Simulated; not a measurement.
Predict the output of the script below (unnamed code's Python interface).

The script, `run_ip.py`:
```python
"""Removing and adding an electron on CH6BNO2 at fixed geometry."""

import dft as az


def single_point(molecule, charge=0, unpaired=0):
    calc = (
        molecule.calculation()
        .basis(gaussian="def2-SVPD")
        .correlation("MP2")
    )
    if charge:
        calc = calc.charge(charge)
    if unpaired:
        calc = calc.spin("collinear", total=unpaired)
    report = calc.run(threads=1, pin="off").report
    if report["published_state_doubts"]:
        print("  doubts:", report["published_state_doubts"])
    return report["free_energy_ev"]


def main() -> None:
    geometry_ang = [
        ("N", (-1.2983, -0.1522, 1.1427)),
        ("B", (0.0815, -0.2275, 0.6266)),
        ("O", (0.9762, -1.1459, 1.2681)),
        ("C", (0.6618, 0.6803, -0.5983)),
        ("O", (-0.1658, 0.3861, -1.7595)),
        ("H", (-1.5054, 0.9093, 1.3838)),
        ("H", (-1.9516, -0.3247, 0.3323)),
        ("H", (0.9429, -1.9822, 0.7808)),
        ("H", (0.4639, 1.756, -0.2859)),
        ("H", (1.6717, 0.4868, -0.7588)),
        ("H", (0.1886, -0.443, -2.1111)),
    ]
    system = az.Crystal.molecule()
    for symbol, xyz in geometry_ang:
        system = system.atom(symbol, xyz)

    # delta-SCF style differences, no relaxation
    parent = single_point(system, 0, 0)
    cation = single_point(system, 1, 1)
    print(f"E(N)   = {parent:.5f} eV")
    print(f"E(N-1) = {cation:.5f} eV  (1 unpaired)")
    print(f"vertical ionisation energy {cation - parent:.3f} eV")
    anion = single_point(system, -1, 1)
    print(f"E(N+1) = {anion:.5f} eV  (1 unpaired)")
    print(f"vertical electron affinity {parent - anion:.3f} eV" + ("" if anion < parent else " (unbound in this basis)"))
    print(f"fundamental gap IP - EA = {cation + anion - 2 * parent:.3f} eV")


if __name__ == "__main__":
    main()
```

`python run_ip.py` gives:
```text
E(N)   = -7370.69668 eV
E(N-1) = -7360.61671 eV  (1 unpaired)
vertical ionisation energy 10.080 eV
E(N+1) = -7369.73509 eV  (1 unpaired)
vertical electron affinity -0.962 eV (unbound in this basis)
fundamental gap IP - EA = 11.042 eV
```

At this unrelaxed geometry removing an electron costs 10.08 eV and an added one is unbound in this basis (by 0.96 eV).

Caveats:
- Total energies depend on the basis set; only differences at equal settings carry meaning.
- The geometry is a force-field or estimated start, not a minimum of this method, and the basis set is short of its limit. All parts are taken at fixed geometry, without zero-point energy. At an unrelaxed start these energies can be a whole eV from those at the minimum, and a small affinity can change sign.
- A negative electron affinity means that the anion is unbound here; its size hangs on the basis and tends to about zero as the basis grows, and so does its part in any gap built on it.
- Run time: 31 s on 1 thread of Intel(R) Xeon(R) Processor @ 2.30GHz (shared host), peak memory 0.51 GiB.
